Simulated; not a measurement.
# C2H6GeOS: the cost of one run

Program: an electronic-structure code, Gaussian basis. Level of theory: the settings change from run to run. These are calculated values, not measurements.

### Step 1. The geometry

An earlier PBE0-D4 in a triple-zeta def2 set relaxation fixed the geometry.

SMILES `C=[CH][GeH]([OH])[SH]`, 11 atoms, charge 0, spin multiplicity 1.

Atoms are counted from 1 here; the program's logs count them from 0.

Bond lengths: C1–C2 1.327 Å, C1–H6 1.086 Å, C1–H7 1.085 Å, C2–Ge3 1.925 Å, C2–H8 1.087 Å, Ge3–O4 1.780 Å, Ge3–S5 2.225 Å, Ge3–H9 1.539 Å, O4–H10 0.960 Å, S5–H11 1.344 Å. Angles: C2–C1–H6 121.6°, C2–C1–H7 121.5°, H6–C1–H7 116.9°, C1–C2–Ge3 121.4°, C1–C2–H8 120.3°, Ge3–C2–H8 118.3°, C2–Ge3–O4 104.0°, C2–Ge3–S5 112.4°, C2–Ge3–H9 115.4°, O4–Ge3–S5 110.1°, O4–Ge3–H9 110.9°, S5–Ge3–H9 104.2°, Ge3–O4–H10 111.9°, Ge3–S5–H11 93.6°.

Geometry (Å):

```xyz
11
charge 0, multiplicity 1
C    -1.4984    0.3683    1.0981
C    -0.6848   -0.6258    0.7636
Ge    0.9898   -0.2940   -0.1253
O     1.0980    1.4819   -0.1908
S     1.0398   -1.1401   -2.1828
H    -2.4488    0.1847    1.5915
H    -1.2427    1.4031    0.8940
H    -0.9600   -1.6555    0.9754
H     2.2309   -0.8936    0.5593
H     1.7172    1.7777   -0.8620
H    -0.1756   -0.6636   -2.5003
```

### Step 2. RPA/aug-cc-pVDZ

This run has charge +1, multiplicity 2, high accuracy.

The input, in.yaml:

```yaml
crystal:
  periodic: [false, false, false]
  atoms:
    - {symbol: C, position_ang: [-1.498366, 0.368271, 1.098112]}
    - {symbol: C, position_ang: [-0.684778, -0.625816, 0.763586]}
    - {symbol: Ge, position_ang: [0.989781, -0.293961, -0.125342]}
    - {symbol: O, position_ang: [1.097956, 1.481904, -0.190810]}
    - {symbol: S, position_ang: [1.039754, -1.140132, -2.182755]}
    - {symbol: H, position_ang: [-2.448817, 0.184704, 1.591492]}
    - {symbol: H, position_ang: [-1.242696, 1.403122, 0.894007]}
    - {symbol: H, position_ang: [-0.960014, -1.655546, 0.975374]}
    - {symbol: H, position_ang: [2.230859, -0.893632, 0.559341]}
    - {symbol: H, position_ang: [1.717211, 1.777662, -0.862005]}
    - {symbol: H, position_ang: [-0.175589, -0.663576, -2.500299]}
basis:
  gaussian: {orbitals: aug-cc-pVDZ}
total_charge: 1
magnetization: {spin_polarized: true, initial_magnetization: 1}
hamiltonian: {xc: {name: PBE}}
correlation: {method: rpa}
accuracy: high
```

Run with:

```bash
> dft run in.yaml --threads 4 --pin off --events-out ev --progress --plain --max-ram 10444MiB
```

Q: Estimate wall time and peak memory on 4 threads of AMD EPYC 9R45, shared host.

About 18 s, with a peak of 1.8 GiB.
